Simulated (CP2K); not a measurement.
# PM3 run of GeH3 (SMILES [GeH3])

Aim: the vertical doublet–quartet gap of GeH3 at PM3, from 2 runs. 

Program for the calculation: CP2K 2026.2.

5 further runs of the same task are left out: 5 set aside as unsound or not needed.

## Step 1: The structure to begin with

GeH3 has 4 atoms, charge 0, and is taken as a doublet. As SMILES, `[GeH3]`. The shape is that of a PBE0-D4/def2-TZVP optimisation.

Bond lengths: Ge1–H2 1.539 Å, Ge1–H3 1.539 Å, Ge1–H4 1.539 Å. Angles: H2–Ge1–H3 111.1°, H2–Ge1–H4 111.1°, H3–Ge1–H4 111.1°.

## Step 2: The energy at PM3

Contents of molecule.xyz:

```xyz
4

Ge     0.214600    -0.125900    -0.249400
H      1.055000     0.109600     1.018300
H     -0.882800    -1.175900    -0.000100
H     -0.386800     1.192200    -0.768800
```

Contents of run.inp:

```
&GLOBAL
  PROJECT_NAME run
  RUN_TYPE ENERGY
  PRINT_LEVEL MEDIUM
&END
&FORCE_EVAL
  METHOD QS
  &DFT
    CHARGE 0
    MULTIPLICITY 2
    UKS T
    # Quickstep
    &QS
      METHOD PM3
      EPS_DEFAULT 1.0E-10
      &SE
        &COULOMB
          CUTOFF [angstrom] 50
          RC_RANGE [angstrom] 0
        &END
        &EXCHANGE
          CUTOFF [angstrom] 50
          RC_RANGE [angstrom] 0
        &END
      &END
    &END
    &POISSON
      PERIODIC NONE
      POISSON_SOLVER ANALYTIC
    &END
    &SCF
      SCF_GUESS ATOMIC
      EPS_SCF 1.0E-06
      MAX_SCF 40
      &OT ON
        MINIMIZER DIIS
        PRECONDITIONER FULL_SINGLE_INVERSE
      &END
      &OUTER_SCF
        EPS_SCF 1.0E-06
        MAX_SCF 10
      &END
    &END
    &PRINT
      &MOMENTS
        PERIODIC F
        REFERENCE COM
        MAX_MOMENT 1
      &END
      &MO_CUBES
        NLUMO 1
        NHOMO -1
        WRITE_CUBE F
      &END
      &HIRSHFELD OFF
      &END
    &END
  &END
  &SUBSYS
    &CELL
      ABC [angstrom] 9.9 10.4 9.8
      PERIODIC NONE
    &END
    &TOPOLOGY
      COORD_FILE_NAME molecule.xyz
      COORD_FILE_FORMAT XYZ
      &CENTER_COORDINATES
      &END
    &END
  &END
&END
```

The run is started by

```bash
OMP_NUM_THREADS=1 cp2k.psmp run.inp > run.out
```

Log:

```text
CP2K| version string:                                       CP2K version 2026.2
[...]
 GLOBAL| Method name                                                        CP2K
[...]
 GLOBAL| Run type                                                         ENERGY
[...]
                             - Atoms:                                          4
[...]
                             - Spherical basis functions:                      7
[...]
 Number of electrons:                                                          4
[...]
     1 OT DIIS     0.80E-01    0.0     0.14768269        -4.1669647852 -4.17E+00
[...]
    15 OT DIIS     0.80E-01    0.0     0.00000066        -4.8485282459 -1.02E-10
  *** SCF run converged in    15 steps ***
  Core-core repulsion energy [eV]:                             92.69591079520846
  Core Hamiltonian energy [eV]:                              -181.95452644163922
  Two-electron integral energy [eV]:                          -85.35309518528067
  Electronic energy [eV]:                                    -224.63107403427958
  Total energy [eV]:                                         -131.93516323907110
  Atomic reference energy [eV]:                               133.89471976214551
  Heat of formation [kcal/mol]:                                45.18845050993982
[...]
 SE_DIPOLE| Moment [Debye]         -0.13914984       0.08167935       0.16176516
 SE_DIPOLE| Derivative [a.u.]       0.00000000       0.00000000       0.00000000
 *** WARNING in qs_scf_post_se.F:140 :: Printing of MO cube files not ***
 *** implemented for Semi-Empirical method.                           ***
 ENERGY| Total FORCE_EVAL ( QS ) energy [hartree]             -4.848528245919500
[...]
```

Run time: 0.74 s. Hardware: 1 thread of Arm Neoverse V2, shared host.

## Step 3: The quartet at the same level

molecule.xyz is that of step 2.

Contents of qs.inp:

```
&GLOBAL
  PROJECT_NAME qs
  RUN_TYPE ENERGY
  PRINT_LEVEL MEDIUM
&END GLOBAL

&FORCE_EVAL
  METHOD Quickstep
  &DFT
    MULTIPLICITY 4
    LSD T
    &QS
      METHOD PM3
      EPS_DEFAULT 1.0E-10
      &SE
        &COULOMB
          CUTOFF [angstrom] 50
          RC_RANGE [angstrom] 0
        &END COULOMB
        &EXCHANGE
          CUTOFF [angstrom] 50
          RC_RANGE [angstrom] 0
        &END EXCHANGE
      &END SE
    &END QS
    &POISSON
      PERIODIC NONE
      POISSON_SOLVER ANALYTIC
    &END POISSON
    &SCF
      SCF_GUESS ATOMIC
      EPS_SCF 1.0E-06
      MAX_SCF 40
      &OT
        MINIMIZER DIIS
        PRECONDITIONER FULL_SINGLE_INVERSE
      &END OT
      &OUTER_SCF
        EPS_SCF 1.0E-06
        MAX_SCF 10
      &END OUTER_SCF
    &END SCF
    &PRINT
      &MOMENTS
        PERIODIC F
        REFERENCE COM
        MAX_MOMENT 1
      &END MOMENTS
      &MO_CUBES
        NLUMO 1
        NHOMO -1
        WRITE_CUBE F
      &END MO_CUBES
      &HIRSHFELD OFF
      &END HIRSHFELD
    &END PRINT
  &END DFT
  &SUBSYS
    &CELL
      ABC 9.9 10.4 9.8
      PERIODIC NONE
    &END CELL
    &TOPOLOGY
      COORD_FILE_NAME molecule.xyz
      COORD_FILE_FORMAT XYZ
      &CENTER_COORDINATES
      &END CENTER_COORDINATES
    &END TOPOLOGY
  &END SUBSYS
&END FORCE_EVAL
```

The run is started by

```bash
OMP_NUM_THREADS=1 cp2k.psmp -i qs.inp -o qs.out
```

Log:

```text
CP2K| version string:                                       CP2K version 2026.2
[...]
 GLOBAL| Method name                                                        CP2K
[...]
 GLOBAL| Run type                                                         ENERGY
[...]
                             - Atoms:                                          4
[...]
                             - Spherical basis functions:                      7
[...]
 Number of electrons:                                                          5
[...]
     1 OT DIIS     0.80E-01    0.0     0.14182197        -4.2331196180 -4.23E+00
[...]
     4 OT DIIS     0.80E-01    0.0     0.00000043        -4.7035594733 -5.96E-11
  *** SCF run converged in     4 steps ***
  Core-core repulsion energy [eV]:                             92.69591079520846
  Core Hamiltonian energy [eV]:                              -176.49306177357786
  Two-electron integral energy [eV]:                          -88.38642268210990
  Electronic energy [eV]:                                    -220.68627311463280
  Total energy [eV]:                                         -127.99036231942434
  Atomic reference energy [eV]:                               133.89471976214551
  Heat of formation [kcal/mol]:                               136.15772801225194
[...]
 SE_DIPOLE| Moment [Debye]         -0.09743744       0.27290990       0.24394819
 SE_DIPOLE| Derivative [a.u.]       0.00000000       0.00000000       0.00000000
 *** WARNING in qs_scf_post_se.F:140 :: Printing of MO cube files not ***
 *** implemented for Semi-Empirical method.                           ***
 ENERGY| Total FORCE_EVAL ( QS ) energy [hartree]             -4.703559473274874
[...]
```

Run time: 0.64 s. Hardware: 1 thread of Arm Neoverse V2, shared host.

## Step 4: What came out

At PM3:

| quantity | value |
| --- | --- |
| doublet: total energy | -4.84853 Eh |
| doublet: dipole moment | 0.23 D |
| doublet: heat of formation | 45.2 kcal/mol |
| quartet: total energy | -4.70356 Eh |
| quartet: dipole moment | 0.38 D |
| quartet: heat of formation | 136.2 kcal/mol |
| vertical energy of the quartet above the doublet | 3.945 eV |

At this shape the quartet lies 3.94 eV (91 kcal/mol) above the doublet.
